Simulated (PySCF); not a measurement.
**C₄H₁₁AlSSi: NMR shifts, electronic excitations and K edges in gas and solvents**

Aim: compute the NMR shifts, electronic excitations and K edges of C₄H₁₁AlSSi (`[SiH3]S[C@@H]1CC[CH2][AlH]1`), and see what a dielectric continuum does where one was used.

Computed with PySCF 2.14.0, with density-fitted response routines of our own, on a single molecule, in the gas phase or a continuum. Atoms count from 0, in the outputs and in this text.

**1. The molecule as given**

18 atoms, charge 0, multiplicity 1; geometry from: GFN2-xTB.

Bonds of the start (Å): Si0–S1 2.11, S1–C2 1.85, C2–C3 1.54, C3–C4 1.54, C4–C5 1.55, C5–Al6 2.00, Al6–C2 2.03, Si0–H7 1.45, Si0–H8 1.50, Si0–H9 1.46, C2–H10 1.10, C3–H11 1.09, C3–H12 1.10, C4–H13 1.09, C4–H14 1.09, C5–H15 1.10, C5–H16 1.10, Al6–H17 1.54.

**2. Relaxing the molecule at PBE0-D3(BJ)/def2-SVP**

The job: settings as JSON, then the geometry in Å.

```
{"job": {"xc": "PBE0", "basis": "def2-SVP", "d3": "d3bj", "grid": 1, "kind": "geom"}, "charge": 0, "multiplicity": 1}
Si     2.762578    -0.072194    -0.578409
S      1.841118    -1.230342     0.928516
C      0.103799    -0.604819     0.851569
C     -0.641204    -1.144299    -0.382722
C     -1.906100    -0.300135    -0.606246
C     -1.532242     1.176431    -0.888917
Al    -0.101168     1.377303     0.488562
H      4.112973     0.238743    -0.147563
H      1.884118     1.140913    -0.681798
H      2.750999    -0.745255    -1.875560
H     -0.339783    -1.054613     1.748260
H     -0.898848    -2.201288    -0.274080
H     -0.001179    -1.046412    -1.267102
H     -2.489038    -0.728131    -1.426538
H     -2.519515    -0.351355     0.299012
H     -2.430685     1.800397    -0.829226
H     -1.188417     1.257305    -1.929968
H      0.583835     2.494067     1.295794
```

Started as:

```
OMP_NUM_THREADS=1 python probes_run.py task.json out
```

One launch serves the whole session: the jobs run in the order shown.

Log:

```text
step   0  E = -1088.19998357  max force = 0.018969
step   1  E = -1088.20749282  max force = 0.004062
step   2  E = -1088.20777850  max force = 0.002149
step   3  E = -1088.20798779  max force = 0.003284
step   4  E = -1088.20822314  max force = 0.001409
step   5  E = -1088.20831921  max force = 0.000661
step   6  E = -1088.20841964  max force = 0.000668
step   7  E = -1088.20848445  max force = 0.000899
step   8  E = -1088.20851396  max force = 0.000554
step   9  E = -1088.20853261  max force = 0.000319
step  10  E = -1088.20854403  max force = 0.000529
step  11  E = -1088.20855059  max force = 0.000519
step  12  E = -1088.20855653  max force = 0.000368
optimisation converged
```

Wall time 7.5 min (1 thread, shared host).

Step by step:

```
step  energy from step 0 (eV)  largest force component (eV/Å)
   0                   0.0000                          0.9754
   1                  -0.2043                          0.2089
   2                  -0.2121                          0.1105
   3                  -0.2178                          0.1689
   4                  -0.2242                          0.0725
   5                  -0.2268                          0.0340
   6                  -0.2296                          0.0343
   7                  -0.2313                          0.0462
   8                  -0.2321                          0.0285
   9                  -0.2326                          0.0164
  10                  -0.2329                          0.0272
  11                  -0.2331                          0.0267
  12                  -0.2333                          0.0189
```

Distances of close pairs at the start and the end, largest changes first:

```
   bond  before (Å)  after (Å)  change (Å)
Al6–H17       1.539      1.590      +0.052
 Si0–H7       1.451      1.490      +0.039
 Si0–H8       1.501      1.533      +0.032
 Si0–H9       1.461      1.493      +0.031
 C2–Al6       2.025      2.001      -0.025
 C5–Al6       1.996      1.974      -0.023
 C4–H14       1.095      1.106      +0.012
 C4–H13       1.094      1.104      +0.011
```

The final coordinates are the input of the step that follows.

```
                         at the end point                value
  point group (found at 0.08 Å tolerance)                   C1
rotational constants (GHz, main isotopes)  2.304, 1.089, 0.947
                        dipole moment (D)                 1.13
```

**3. NMR shieldings: PBE0/pcSseg-1 in acetonitrile**

The job: settings as JSON, then the geometry in Å.

```
{"job": {"kind": "nmr", "xc": "PBE0", "basis": "pcSseg-1", "solvent": "acetonitrile", "pop": true}, "charge": 0, "multiplicity": 1}
Si     2.605487    -0.076825    -0.545544
S      1.818770    -1.368347     0.935398
C      0.103248    -0.698805     0.833071
C     -0.724755    -1.233475    -0.347473
C     -1.850837    -0.246169    -0.693166
C     -1.293599     1.173200    -0.930483
Al     0.025931     1.277666     0.533300
H      4.060020     0.193543    -0.371292
H      1.866288     1.253345    -0.360218
H      2.327999    -0.448064    -1.964416
H     -0.352358    -0.995785     1.793061
H     -1.126298    -2.242691    -0.152755
H     -0.070415    -1.333768    -1.232359
H     -2.420465    -0.622710    -1.560906
H     -2.571344    -0.224312     0.146072
H     -2.088709     1.935067    -0.945082
H     -0.800745     1.223195    -1.919178
H      0.492426     2.445646     1.506863
```

With the program's defaults for keys left out, this is: GIAO PBE0/pcSseg-1 NMR shielding, non-relativistic, IEF-PCM acetonitrile.

Log:

```text
coarse grid: 16040 points
cycle   1  E = -1088.4385688789  dE =  5.008e-01  |g| = 4.525e-01  |ddm| = 3.873e+00
cycle   2  E = -1088.4114041335  dE =  2.716e-02  |g| = 5.565e-01  |ddm| = 1.058e+00
cycle   3  E = -1088.4966757331  dE = -8.527e-02  |g| = 5.425e-02  |ddm| = 6.091e-01
cycle   4  E = -1088.4972754089  dE = -5.997e-04  |g| = 2.812e-02  |ddm| = 9.536e-02
cycle   5  E = -1088.4974680369  dE = -1.926e-04  |g| = 5.901e-03  |ddm| = 3.574e-02
cycle   6  E = -1088.4974753526  dE = -7.316e-06  |g| = 2.126e-03  |ddm| = 7.091e-03
final grid: 139488 points
cycle   7  E = -1088.5418141227  dE = -2.512e-05  |g| = 8.996e-03  |ddm| = 2.885e-02
cycle   8  E = -1088.5417979195  dE =  1.620e-05  |g| = 1.191e-02  |ddm| = 2.054e-02
cycle   9  E = -1088.5418350375  dE = -3.712e-05  |g| = 6.072e-04  |ddm| = 1.180e-02
cycle  10  E = -1088.5418351114  dE = -7.391e-08  |g| = 2.440e-04  |ddm| = 9.105e-04
cycle  11  E = -1088.5418351270  dE = -1.558e-08  |g| = 4.722e-05  |ddm| = 2.735e-04
cycle  12  E = -1088.5418351275  dE = -4.768e-10  |g| = 1.687e-05  |ddm| = 6.189e-05
converged SCF energy = -1088.5418351275

GIAO shielding tensors (ppm)
atom      isotropic    diamagn.    paramagn.     s11        s22        s33       span
  0 Si     367.075     878.097    -511.022    299.017    356.461    445.748    146.731
  1 S      669.109    1057.513    -388.403    535.565    580.812    890.952    355.387
  2 C      155.514     254.116     -98.602    126.957    156.947    182.638     55.681
  3 C      143.473     248.490    -105.017    120.364    145.939    164.117     43.752
  4 C      156.078     247.444     -91.366    139.737    159.451    169.045     29.308
  5 C      176.303     251.277     -74.974    156.811    179.382    192.715     35.904
  6 Al     318.712     795.927    -477.215    282.607    330.476    343.052     60.445
  7 H       25.934      27.124      -1.191     22.637     22.975     32.188      9.551
  8 H       27.665      30.192      -2.527     24.219     27.755     31.021      6.802
  9 H       25.894      28.466      -2.573     22.809     24.090     30.782      7.973
 10 H       29.517      32.055      -2.538     23.081     29.684     35.787     12.707
 11 H       28.802      30.684      -1.882     23.879     27.946     34.583     10.704
 12 H       29.862      32.059      -2.197     25.567     30.739     33.280      7.712
 13 H       29.089      29.298      -0.209     23.520     27.372     36.374     12.855
 14 H       30.182      30.548      -0.367     25.253     28.507     36.785     11.532
 15 H       30.939      29.542       1.397     25.874     28.213     38.731     12.857
 16 H       30.987      30.497       0.490     27.121     28.481     37.359     10.238
 17 H       26.348      28.902      -2.554     23.369     24.504     31.169      7.800
```

It took 95 s on 1 thread, shared host.

Shifts follow as δ = σ(reference) − σ, with reference shieldings (ppm) from runs at the same level and on the same kind of geometry: 1H TMS 31.24, 13C TMS 185.5, 29Si TMS 351.8, 33S CS2 495, 27Al AlH4- 479.8. The references are single molecules in the same continuum. Shifts against hydride references such as AlH4− lie on their own scale. Atoms listed in one row are averaged.

```
     atoms                                                   environment  σ (ppm)  δ (ppm)
        C3                                             sp3 CH2 in a ring    143.5     42.0
        C2                                     sp3 CH bonded to Al and S    155.5     30.0
        C4                                             sp3 CH2 in a ring    156.1     29.4
        C5                                          sp3 CH2 bonded to Al    176.3      9.2
       H17  hydrogen on an aluminium bonded to 2 C, in a 5-membered ring    26.35     4.89
H7, H8, H9                             hydrogen on a silicon bonded to S    26.50     4.74
       H11                              hydrogen on an sp3 CH2 in a ring    28.80     2.44
       H13                              hydrogen on an sp3 CH2 in a ring    29.09     2.15
       H10                      hydrogen on an sp3 CH bonded to Al and S    29.52     1.72
       H12                              hydrogen on an sp3 CH2 in a ring    29.86     1.38
       H14                              hydrogen on an sp3 CH2 in a ring    30.18     1.06
       H15                           hydrogen on an sp3 CH2 bonded to Al    30.94     0.30
       H16                           hydrogen on an sp3 CH2 bonded to Al    30.99     0.25
       Si0                                      silicon bonded to S, 3 H    367.1    -15.3
        S1                                        sulfur bonded to C, Si      669     -174
       Al6              aluminium bonded to 2 C, H, in a 5-membered ring    318.7    161.1
```

The run also stored atomic charges by several schemes (e):

```
atoms  Mulliken    IAO  Hirshfeld  ESP fit
  Si0      0.45   0.60       0.33     0.39
   S1     -0.24  -0.19      -0.12    -0.33
   C2     -0.72  -0.53      -0.17    -0.34
   C3     -0.16  -0.25      -0.08     0.00
   C4     -0.25  -0.24      -0.07     0.11
   C5     -0.60  -0.62      -0.22    -0.19
  Al6      0.98   0.81       0.46     0.57
```

Mayer bond orders: Si0–S1 1.02, S1–C2 0.96, C2–C3 0.93, C3–C4 1.03, C4–C5 1.01, C5–Al6 0.87, Al6–C2 0.72.

Ring of atoms C2, C3, C4, C5, Al6: NICS(0) -3.5, NICS(1) -3.1, NICS(1)zz -1.6 ppm (means of both faces).

**4. Shielding tensors: PBE0/pcSseg-1 in water**

The job, as its differences from that of step 3:

```diff
@@ -1,2 +1,2 @@
-{"job": {"kind": "nmr", "xc": "PBE0", "basis": "pcSseg-1", "solvent": "acetonitrile", "pop": true}, "charge": 0, "multiplicity": 1}
+{"job": {"kind": "nmr", "xc": "PBE0", "basis": "pcSseg-1", "solvent": "water", "pop": false}, "charge": 0, "multiplicity": 1}
 Si     2.605487    -0.076825    -0.545544
```

Level: GIAO PBE0/pcSseg-1 NMR shielding, non-relativistic, IEF-PCM water.

Log:

```text
coarse grid: 16040 points
cycle   1  E = -1088.4388060942  dE =  5.005e-01  |g| = 4.523e-01  |ddm| = 3.873e+00
cycle   2  E = -1088.4118684251  dE =  2.694e-02  |g| = 5.557e-01  |ddm| = 1.056e+00
cycle   3  E = -1088.4968581911  dE = -8.499e-02  |g| = 5.409e-02  |ddm| = 6.069e-01
cycle   4  E = -1088.4974549463  dE = -5.968e-04  |g| = 2.799e-02  |ddm| = 9.494e-02
cycle   5  E = -1088.4976456224  dE = -1.907e-04  |g| = 5.890e-03  |ddm| = 3.553e-02
cycle   6  E = -1088.4976529148  dE = -7.292e-06  |g| = 2.126e-03  |ddm| = 7.098e-03
final grid: 139488 points
cycle   7  E = -1088.5419913461  dE = -2.516e-05  |g| = 8.983e-03  |ddm| = 2.883e-02
cycle   8  E = -1088.5419752913  dE =  1.605e-05  |g| = 1.188e-02  |ddm| = 2.047e-02
cycle   9  E = -1088.5420122007  dE = -3.691e-05  |g| = 6.047e-04  |ddm| = 1.174e-02
cycle  10  E = -1088.5420122739  dE = -7.321e-08  |g| = 2.428e-04  |ddm| = 9.049e-04
cycle  11  E = -1088.5420122893  dE = -1.542e-08  |g| = 4.740e-05  |ddm| = 2.719e-04
cycle  12  E = -1088.5420122898  dE = -4.779e-10  |g| = 1.691e-05  |ddm| = 6.219e-05
converged SCF energy = -1088.5420122898

GIAO shielding tensors (ppm)
atom      isotropic    diamagn.    paramagn.     s11        s22        s33       span
  0 Si     367.023     878.094    -511.071    298.970    356.459    445.641    146.672
  1 S      669.521    1057.533    -388.012    536.213    581.177    891.172    354.959
  2 C      155.512     254.130     -98.618    126.976    156.881    182.679     55.703
  3 C      143.488     248.497    -105.008    120.351    145.960    164.154     43.803
  4 C      156.107     247.441     -91.334    139.758    159.494    169.067     29.309
  5 C      176.328     251.278     -74.950    156.853    179.401    192.730     35.877
  6 Al     319.058     795.916    -476.858    282.993    330.807    343.375     60.382
  7 H       25.932      27.120      -1.188     22.634     22.974     32.188      9.554
  8 H       27.660      30.178      -2.517     24.212     27.752     31.016      6.804
  9 H       25.891      28.461      -2.569     22.805     24.088     30.781      7.976
 10 H       29.511      32.055      -2.545     23.073     29.675     35.784     12.711
 11 H       28.805      30.687      -1.882     23.880     27.950     34.586     10.706
 12 H       29.860      32.060      -2.200     25.565     30.737     33.277      7.712
 13 H       29.092      29.299      -0.207     23.520     27.375     36.379     12.858
 14 H       30.176      30.544      -0.368     25.247     28.501     36.781     11.534
 15 H       30.942      29.542       1.400     25.877     28.215     38.735     12.858
 16 H       30.984      30.497       0.488     27.117     28.477     37.358     10.242
 17 H       26.359      28.913      -2.553     23.381     24.515     31.182      7.801
```

Run time: 84 s. Hardware: 1 thread, shared host.

In short: δ C3 42.0, C2 30.0, C4 29.4, C5 9.2, H17 4.88, H7 4.74 ppm (means over like atoms).

[end of part 1 of 2]
